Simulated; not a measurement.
# Ti2Si6Mo: the cost of one run

Program: an electronic-structure code. Level of theory: DFT PBE, scalar-relativistic, plane waves, PAW, unless a step names another level. These are calculated values, not measurements.

3 further runs of the same task are left out: 1 that didn't finish, 2 set aside as unsound or not needed.

### 1 The system as given

The structure is orthorhombic, space group Fmmm (No. 69). The conventional cell has a = 4.547 Å, b = 8.101 Å, c = 13.722 Å, α = 90.00°, β = 90.00°, γ = 90.00°. Around Ti (site symmetry mm2) lie 10 Si at 2.65 to 2.70 Å. Si (site symmetry m) has 5 Si at 2.62 to 2.73 Å and 1 Mo at 2.63 Å and 4 Ti at 2.65 to 2.69 Å as nearest neighbours. Si (site symmetry m2m) has 5 Si at 2.62 to 2.69 Å and 3 Mo at 2.64 to 2.70 Å and 2 Ti at 2.70 Å as nearest neighbours. Around Mo (site symmetry mmm) lie 10 Si at 2.63 to 2.70 Å.

As a file:

```xyz
9
Lattice="0.0000 4.0504 6.8611 2.2737 0.0000 6.8611 2.2737 4.0504 0.0000" Properties=species:S:1:pos:R:3 pbc="T T T"
Ti    2.2737    4.0504    9.1976
Ti    2.2737    4.0504    4.5246
Si    2.2737    1.3630    9.1108
Si    2.2737    5.3960    6.8611
Si    2.2737    1.3630    4.6113
Si    2.2737    6.7378    9.1108
Si    2.2737    2.7049    6.8611
Si    2.2737    6.7378    4.6113
Mo    0.0000    0.0000    0.0000
```

The cell was relaxed beforehand at this level, from a generated guess; it is a trial structure. At a tolerance of 0.05 Å it has space group Fmmm (No. 69); it has 14.04 Å³/atom, an uncorrected energy of -0.43 eV/atom over the elements.

### 2 Electronic structure at the relaxed geometry

Contents of input.yaml:

```yaml
crystal:
  lattice:
    - [0.0, 4.0504058955, 6.8610686082]
    - [2.273664724, 0.0, 6.8610686082]
    - [2.273664724, 4.0504058955, 0.0]
  atoms:
    - { symbol: Ti, position: [0.6702726229, 0.6702726229, 0.3297273771] }
    - { symbol: Ti, position: [0.3297273771, 0.3297273771, 0.6702726229] }
    - { symbol: Si, position: [0.3322027607, 0.9956956746, 0.0043043254] }
    - { symbol: Si, position: [0.6661012543, 0.3338987457, 0.6661012543] }
    - { symbol: Si, position: [0.0043043254, 0.6677972393, 0.3322027607] }
    - { symbol: Si, position: [0.9956956746, 0.3322027607, 0.6677972393] }
    - { symbol: Si, position: [0.3338987457, 0.6661012543, 0.3338987457] }
    - { symbol: Si, position: [0.6677972393, 0.0043043254, 0.9956956746] }
    - { symbol: Mo, position: [0.0, 0.0, 0.0] }
basis:
  ecutwfc: 420
kpoints:
  mp_grid: { grid: [10, 10, 10] }
  band_path:
    path:
      - [[0.0, 0.0, 0.0], [0.5, 0.0, 0.5], [1.0, 0.5, 0.5], [0.5, 0.5, 0.0], [0.0, 0.0, 0.0], [0.0, 0.35623057, 0.35623057]]
      - [[1.0, 0.64376943, 0.64376943], [1.0, 0.5, 0.5]]
      - [[0.5, 0.0, 0.5], [0.5, 0.1986779, 0.6986779]]
      - [[0.5, 0.8013221, 0.3013221], [0.5, 0.5, 0.0]]
    npoints: 14
hamiltonian:
  xc: pbe
scf:
  occupations: { method: gaussian, width: 0.1 }
  n_extra_bands: 22
output:
  forces: true
  stress: true
  eigenvalues: true
  populations: true
  dos: { projected: true, de: 0.02, nscf_kmesh: { grid: [12, 12, 12] } }
  bader: true
  write_density: true
  write_potential: true
  elf: true
  volumetric_format: npy
```

Run with:

```
$ dft run input.yaml --threads 1 --pin off --max-ram 2560MiB --backend cpu --events-out ev --progress --plain --runs-dir out
```

Q: Estimate wall time and peak memory on 1 thread of AMD EPYC (Zen 3), shared host.

About 6.2 min, with a peak of 1.4 GiB.
